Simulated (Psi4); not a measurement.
# SCAN/DZVP (ZORA, density fitting) run of [BGeH4]− (SMILES [BH2][GeH2-])

Aim: the electrostatic solvation energy at fixed shape (ddCOSMO, tetrahydrofuran) of [BGeH4]− at SCAN/DZVP (ZORA, density fitting), from 2 runs. 

The calculation is run with Psi4 1.11.

2 further runs of the same task are left out: 1 that didn't finish, 1 set aside as unsound or not needed.

**1. The molecule**

The species is [BGeH4]− (6 atoms), meant as a singlet with charge -1. SMILES: `[BH2][GeH2-]`. Geometry: a GFN2-xTB relaxation, a rough one for these elements and not checked as a minimum.

Bond lengths: B1–Ge2 1.967 Å, B1–H3 1.203 Å, B1–H4 1.203 Å, Ge2–H5 1.609 Å, Ge2–H6 1.610 Å. Angles: B1–Ge2–H5 103.2°, B1–Ge2–H6 103.3°, Ge2–B1–H3 121.7°, Ge2–B1–H4 121.7°, H5–Ge2–H6 91.3°, H3–B1–H4 110.5°.

**2. A single-point energy at SCAN/DZVP (ZORA, density fitting)**

job.py

```python
import psi4

psi4.set_memory(1600000000)
psi4.set_num_threads(1)
psi4.set_output_file('run.log', False)

mol = psi4.geometry("""
-1 1
B     -0.055110    -0.930570     0.059830
Ge     0.436750     0.951420     0.350140
H     -0.768420    -1.523630     0.825470
H      0.678000    -1.694820    -0.510870
H      0.696530     1.497810    -1.140470
H     -0.987750     1.699790     0.415910
units angstrom
symmetry c1
""")

psi4.set_options({
    'reference': 'rks',
    'scf_type': 'mem_df',
    'relativistic': 'zora',
})

e, wfn = psi4.energy('scan/DZVP', return_wfn=True)
print(f'total energy {e:.8f} hartree = {e * 27.211386:.5f} eV')
for k, v in sorted(psi4.core.scalar_variables().items()):
    print(f'{k:45s} {v:18.10f}')
```

Started as:

```bash
$ python job.py
```

run.log:

```text
h
    h
    h

    -----------------------------------------------------------------------

    Memory:     1.5 GiB
    Threads:    1
                ecpint, einsums, f̶o̶r̶t̶e̶, gauxc, gcp, g̶d̶m̶a̶, geometric, g̶p̶u̶_̶d̶f̶c̶c̶,
                i̶n̶t̶e̶g̶r̶a̶t̶o̶r̶x̶x̶, i̶p̶i̶, libefp, m̶d̶i̶, m̶p̶2̶d̶, m̶r̶c̶c̶, ooo,
                o̶p̶e̶n̶f̶e̶r̶m̶i̶o̶n̶p̶s̶i̶4̶, pcmsolver, p̶s̶i̶4̶f̶o̶c̶k̶c̶i̶, p̶s̶i̶x̶a̶s̶,
                p̶y̶e̶i̶n̶s̶u̶m̶s̶, r̶e̶s̶p̶, s̶i̶m̶i̶n̶t̶, s̶n̶s̶m̶p̶2̶,
                v̶2̶r̶d̶m̶_̶c̶a̶s̶s̶c̶f̶

Relativistic analytic gradients are not implemented yet, re-routing to finite differences.

   => Loading Basis Set <=

    Name: DZVP
    Role: ORBITAL
    Keyword: BASIS

         ---------------------------------------------------------
                                   SCF
                              RKS Reference
                        1 Threads,   1525 MiB Core
         ---------------------------------------------------------

  ==> Geometry <==

    Molecular point group: c1
    Full point group: C1

    Geometry (in Angstrom), charge = -1, multiplicity = 1:

       Center              X                  Y                   Z               Mass
    ------------   -----------------  -----------------  -----------------  -----------------
         B           -0.406875939038    -1.605737946396    -0.233872295707    11.009305360000
         GE           0.084984060962     0.276252053604     0.056437704293    73.921177761000
         H           -1.120185939038    -2.198797946396     0.531767704293     1.007825032230
         H            0.326234060962    -2.369987946396    -0.804572295707     1.007825032230
         H            0.344764060962     0.822642053604    -1.434172295707     1.007825032230
         H           -1.339515939038     1.024622053604     0.122207704293     1.007825032230

  Running in c1 symmetry.

  Rotational constants: A =      2.45084  B =      0.32937  C =      0.31461 [cm^-1]
  Rotational constants: A =  73474.31668  B =   9874.35361  C =   9431.90394 [MHz]
  Nuclear repulsion =   83.590383792358466

  Charge       = -1
  Multiplicity = 1
  Electrons    = 42
  Nalpha       = 21
  Nbeta        = 21

  ==> Algorithm <==

  SCF Algorithm Type is MEM_DF.
  DIIS enabled.
  MOM disabled.
  Fractional occupation disabled.
  Guess Type is SAD.
  Energy threshold   = 1.00e-06
  Density threshold  = 1.00e-06
  Integral threshold = 1.00e-12

  ==> Primary Basis <==

  Basis Set: DZVP
    Blend: DZVP
    Number of shells: 25
    Number of basis functions: 49
    Number of Cartesian functions: 52
    Spherical Harmonics?: true
    Max angular momentum: 2

  ==> DFT Potential <==

   => LibXC <=

    Version 7.1.2

   => Composite Functional: SCAN <=

    Deriv               =              1
    GGA                 =           TRUE
    Meta                =           TRUE

    Exchange Hybrid     =          FALSE
    MP2 Hybrid          =          FALSE

   => Exchange Functionals <=

    1.0000   XC_MGGA_X_SCAN

   => Correlation Functionals <=

    1.0000   XC_MGGA_C_SCAN

   => LibXC Density Thresholds  <==

    XC_MGGA_C_SCAN:  1.00E-15
    XC_MGGA_X_SCAN:  1.00E-15

   => Molecular Quadrature <=

    Radial Scheme          =       TREUTLER
    Pruning Scheme         =           NONE
    Nuclear Scheme         =       TREUTLER

    Blocking Scheme        =         OCTREE
    BS radius alpha        =              1
    Pruning alpha          =              1
    Radial Points          =             75
    Spherical Points       =            302
    Total Points           =         131003
    Total Blocks           =           1042
    Max Points             =            256
    Max Functions          =             49
    Weights Tolerance      =       1.00E-15

   => Loading Basis Set <=

    Name: (DZVP AUX)
    Role: JKFIT
    Keyword: DF_BASIS_SCF

  ==> Integral Setup <==

  DFHelper Memory: AOs need 0.009 GiB; user supplied 0.719 GiB.
  SCF_SUBTYPE=INCORE selected. In-core MEM_DF algorithm will be used.
  Using in-core AOs.

  ==> MemDFJK: Density-Fitted J/K Matrices <==

    J tasked:                   Yes
    K tasked:                    No
    wK tasked:                   No
    Memory [MiB]:               736
    Algorithm:                 Core
    Schwarz Cutoff:           1E-12
    Mask sparsity (%):       0.0000
    Fitting Condition:        1E-10

   => Auxiliary Basis Set <=

  Basis Set: (DZVP AUX)
    Blend: DGAUSS-DZVP-MIX
    Number of shells: 109
    Number of basis functions: 413
    Number of Cartesian functions: 540
    Spherical Harmonics?: true
    Max angular momentum: 5

  Cached 100.0% of DFT collocation blocks in 0.398 [GiB].

 OEINTS: Using relativistic (ZORA) kinetic integrals.

        ____  ____  ___  ___
       /_  / / __ \/ _ \/ _ |
        / /_/ /_/ / , _/ __ |
       /___/\____/_/|_/_/ |_|
      ========================

  ==> ZORA Details <==
    Total number of grid points: 1447858
    Total number of batches: 9386
    Using 1 thread(s)

  Minimum eigenvalue in the overlap matrix is 9.5608634546E-03.
  Reciprocal condition number of the overlap matrix is 2.2378118573E-03.
    Using symmetric orthogonalization.

  ==> Pre-Iterations <==

  SCF Guess: Superposition of Atomic Densities via on-the-fly atomic UHF (no occupation information).

   -------------------------
    Irrep   Nso     Nmo
   -------------------------
     A         49      49
   -------------------------
    Total      49      49
   -------------------------

  ==> Iterations <==

                           Total Energy        Delta E     RMS |[F,P]|

   @DF-RKS iter SAD: -2131.31031281210790   -2.13131e+03   0.00000e+00
   @DF-RKS iter   1: -2134.13751547596530   -2.82720e+00   2.19708e-02 DIIS/ADIIS
   @DF-RKS iter   2: -2133.59896998244358    5.38545e-01   3.47349e-02 DIIS/ADIIS
   @DF-RKS iter   3: -2135.02197999371265   -1.42301e+00   5.07738e-03 DIIS/ADIIS
   @DF-RKS iter   4: -2134.90717857216805    1.14801e-01   8.72912e-03 DIIS/ADIIS
   @DF-RKS iter   5: -2135.08919549209668   -1.82017e-01   5.84783e-04 DIIS/ADIIS
   @DF-RKS iter   6: -2135.09004641063439   -8.50919e-04   1.89254e-04 DIIS/ADIIS
   @DF-RKS iter   7: -2135.09012505841383   -7.86478e-05   4.38105e-05 DIIS
   @DF-RKS iter   8: -2135.09012906922680   -4.01081e-06   1.29170e-05 DIIS
   @DF-RKS iter   9: -2135.09012951225077   -4.43024e-07   7.65808e-07 DIIS
  Energy and wave function converged.

  ==> Post-Iterations <==

   Electrons on quadrature grid:
      Ntotal   =   41.9999896123 ; deviation = -1.039e-05

    Orbital Energies [Eh]
    ---------------------

    Doubly Occupied:

       1A   -409.185728     2A    -51.028579     3A    -44.661432
       4A    -44.660861     5A    -44.659916     6A     -6.448991
       7A     -6.181921     8A     -4.196908     9A     -4.194883
      10A     -4.193254    11A     -0.893306    12A     -0.892289
      13A     -0.890124    14A     -0.889954    15A     -0.888683
      16A     -0.305672    17A     -0.227303    18A     -0.117342
      19A     -0.058979    20A     -0.053090    21A      0.016398

    Virtual:

      22A      0.117998    23A      0.228251    24A      0.234814
      25A      0.274705    26A      0.324282    27A      0.326611
      28A      0.337784    29A      0.339536    30A      0.403140
      31A      0.421133    32A      0.433281    33A      0.454070
      34A      0.520159    35A      0.577852    36A      0.629089
      37A      0.694744    38A      0.718222    39A      0.770322
      40A      0.892655    41A      1.001372    42A      1.035851
      43A      1.039079    44A      1.183492    45A      1.208177
      46A      1.247927    47A      1.359979    48A      1.520906
      49A      1.882728

    Final Occupation by Irrep:
              A
    DOCC [    21 ]
    NA   [    21 ]
    NB   [    21 ]

  @DF-RKS Final Energy: -2135.09012951225077

   => Energetics <=

    Nuclear Repulsion Energy =             83.5903837923584661
    One-Electron Energy =               -3135.8145976079258617
    Two-Electron Energy =                1001.8946492455095267
    DFT Exchange-Correlation Energy =     -84.7605649421924028
    Empirical Dispersion Energy =           0.0000000000000000
    VV10 Nonlocal Energy =                  0.0000000000000000
    Total Energy =                      -2135.0901295122507690

Computation Completed

Properties will be evaluated at   0.000000,   0.000000,   0.000000 [a0]

Properties computed using the SCF density matrix

 Multipole Moments:

 ------------------------------------------------------------------------------------
     Multipole            Electronic (a.u.)      Nuclear  (a.u.)        Total (a.u.)
 ------------------------------------------------------------------------------------

 L = 1.  Multiply by 2.5417464519 to convert [e a0] to [Debye]
 Dipole X            :          2.3017348           -2.0854895            0.2162453
 Dipole Y            :          4.0111003           -3.6096524            0.4014479
 Dipole Z            :          1.9721770           -1.7916949            0.1804821
 Magnitude           :                                                    0.4904042

 ------------------------------------------------------------------------------------

	total time  =          9 seconds =       0.15 minutes
```

The script printed:

```text
total energy -2135.09012951 hartree = -58098.76166 eV
CURRENT ENERGY                                  -2135.0901295123
CURRENT REFERENCE ENERGY                        -2135.0901295123
DD SOLVATION ENERGY                                 0.0000000000
DFT FUNCTIONAL TOTAL ENERGY                     -2135.0901295123
DFT TOTAL ENERGY                                -2135.0901295123
DFT VV10 ENERGY                                     0.0000000000
DFT XC ENERGY                                     -84.7605649422
GRID ELECTRONS ALPHA                               20.9999948062
GRID ELECTRONS BETA                                20.9999948062
GRID ELECTRONS TOTAL                               41.9999896123
NUCLEAR REPULSION ENERGY                           83.5903837924
ONE-ELECTRON ENERGY                             -3135.8145976079
PCM POLARIZATION ENERGY                             0.0000000000
PE ENERGY                                           0.0000000000
SCF ITERATION ENERGY                            -2135.0901295123
SCF ITERATIONS                                      9.0000000000
SCF TOTAL ENERGY                                -2135.0901295123
TWO-ELECTRON ENERGY                              1001.8946492455
XC GRID RADIAL POINTS                              75.0000000000
XC GRID SPHERICAL POINTS                          302.0000000000
XC GRID TOTAL POINTS                           131003.0000000000
```

It took 11 s on 1 thread of INTEL XEON PLATINUM 8581C at 2.30GHz (Emerald Rapids), shared host; peak memory 0.81 GiB.

(Continued in part 2 of 2.)
